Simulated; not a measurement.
# SnBrCl3: from a guess to a relaxed structure

Aim: relax a trial structure of SnBrCl3 and see where it ends.

Program: an electronic-structure code. Level of theory: DFT PBE, scalar-relativistic, plane waves, PAW. These are calculated values, not measurements.

**1. The starting structure**

It takes space group Cmmm (No. 65, orthorhombic). The conventional cell has a = 6.755 Å, b = 7.484 Å, c = 4.758 Å, α = 90.00°, β = 90.00°, γ = 90.00°. Around Sn (site symmetry mmm) lie 6 Cl at 2.38 to 2.52 Å. Br (site symmetry mmm) is surrounded by 12 Cl at 3.38 to 3.74 Å. Around Cl (site symmetry mmm) lie 2 Sn at 2.38 Å. Around Cl (site symmetry 2/m) lie 2 Sn at 2.52 Å.

As a file:

```
CELL_PARAMETERS angstrom
3.37761 -3.74181 0.00000
3.37761 3.74181 0.00000
0.00000 0.00000 4.75803
ATOMIC_POSITIONS crystal
Sn 0.00000 0.00000 0.00000
Br 0.50000 0.50000 0.50000
Cl 0.00000 0.00000 0.50000
Cl 0.00000 0.50000 0.00000
Cl 0.50000 0.00000 0.00000
```

The cell is invented: species swapped into a database cell of NaIO3 (Cmmm, No. 65), with Sn on the Na sites, Br on the I sites and Cl on the O sites. Lengths come from tabulated atomic sizes and are only a guess.

**2. The guess as it stands, on a coarse mesh**

Input file input.yaml:

```yaml
crystal:
  lattice:
    - [3.3776112, -3.74180573, 0.0]
    - [3.3776112, 3.74180573, 0.0]
    - [0.0, 0.0, 4.75802644]
  atoms:
    - { symbol: Sn, position: [0.0, 0.0, 0.0] }
    - { symbol: Br, position: [0.5, 0.5, 0.5] }
    - { symbol: Cl, position: [0.0, 0.0, 0.5] }
    - { symbol: Cl, position: [0.0, 0.5, 0.0] }
    - { symbol: Cl, position: [0.5, 0.0, 0.0] }
basis:
  ecutwfc: 420
kpoints:
  mp_grid: { grid: [4, 4, 4] }
hamiltonian:
  xc: pbe
scf:
  occupations: { method: gaussian, width: 0.1 }
  lower_state_search: "off"
output:
  forces: true
  stress: true
  eigenvalues: true
```

On the command line:

```bash
$ dft run input.yaml --threads 1 --pin off --max-ram 2560MiB --backend cpu --events-out ev --progress --plain --runs-dir out
```

What it wrote (excerpt; [...] marks lines left out):

```text
Warning: RAYON_NUM_THREADS=1 ignored (pool sized by the plan → 1); use --threads N
[...]
Pseudopotentials: kind: paw
Pseudopotential: Sn, paw, valence charge 14, recommended cutoff 420 eV (normal), Sn.paw
Pseudopotential: Br, paw, valence charge 7, recommended cutoff 420 eV (normal), Br.paw
Pseudopotential: Cl, paw, valence charge 7, recommended cutoff 420 eV (normal), Cl.paw
Functional definition: PBE
[...]
Crystal: 5 atoms, lattice volume = 120.267 Å³
Basis set: ecut = 420 eV, 2341 PW (Γ), exchange–correlation on 72×72×64 points (8 copies of the dense FFT grid, shifted against one another)
Bands: 26, of which v1, the nominal top of the filled ones, is band 21 counted from 1 (20 counted from 0)
Symmetry: 8 space group operations
[...]
SCF converged after 10 iterations
Free energy (F): -12047.240312 eV
[...]
E sigma→0 (E₀):  -12047.217510 eV
Entropy (-TS):   -0.045605 eV (-9.121 meV/atom)
Fermi energy:    4.864655 eV
[...]
--- Forces (eV/Å), atoms counted from 1 ---
  atom   1  Sn    -0.00000000     0.00000000     0.00000000
  atom   2  Br     0.00000000     0.00000000     0.00000000
  atom   3  Cl     0.00000000     0.00000000     0.00000000
  atom   4  Cl     0.00000000     0.00000000     0.00000000
  atom   5  Cl     0.00000000    -0.00000000     0.00000000
[...]
--- Stress (GPa, compression-positive) ---
        7.054762      -0.000000      -0.000000
       -0.000000       5.095159       0.000000
       -0.000000       0.000000      14.050843
  P = ⅓ Tr σ = 8.7336 GPa (87.336 kbar)
--- Band table (eV; the first three rows and the last of 21) ---
[... band rows left out ...]
[...]
```

Run time: 4.1 s. Hardware: 1 thread of Intel Xeon Platinum 8488C (Sapphire Rapids), shared host; peak memory 0.44 GiB.

The probe gives pressure 8.7 GPa, largest force 0.00 eV/Å, gap on this mesh none (metal). A cheap, loose relaxation comes first.

[end of part 1 of 3]
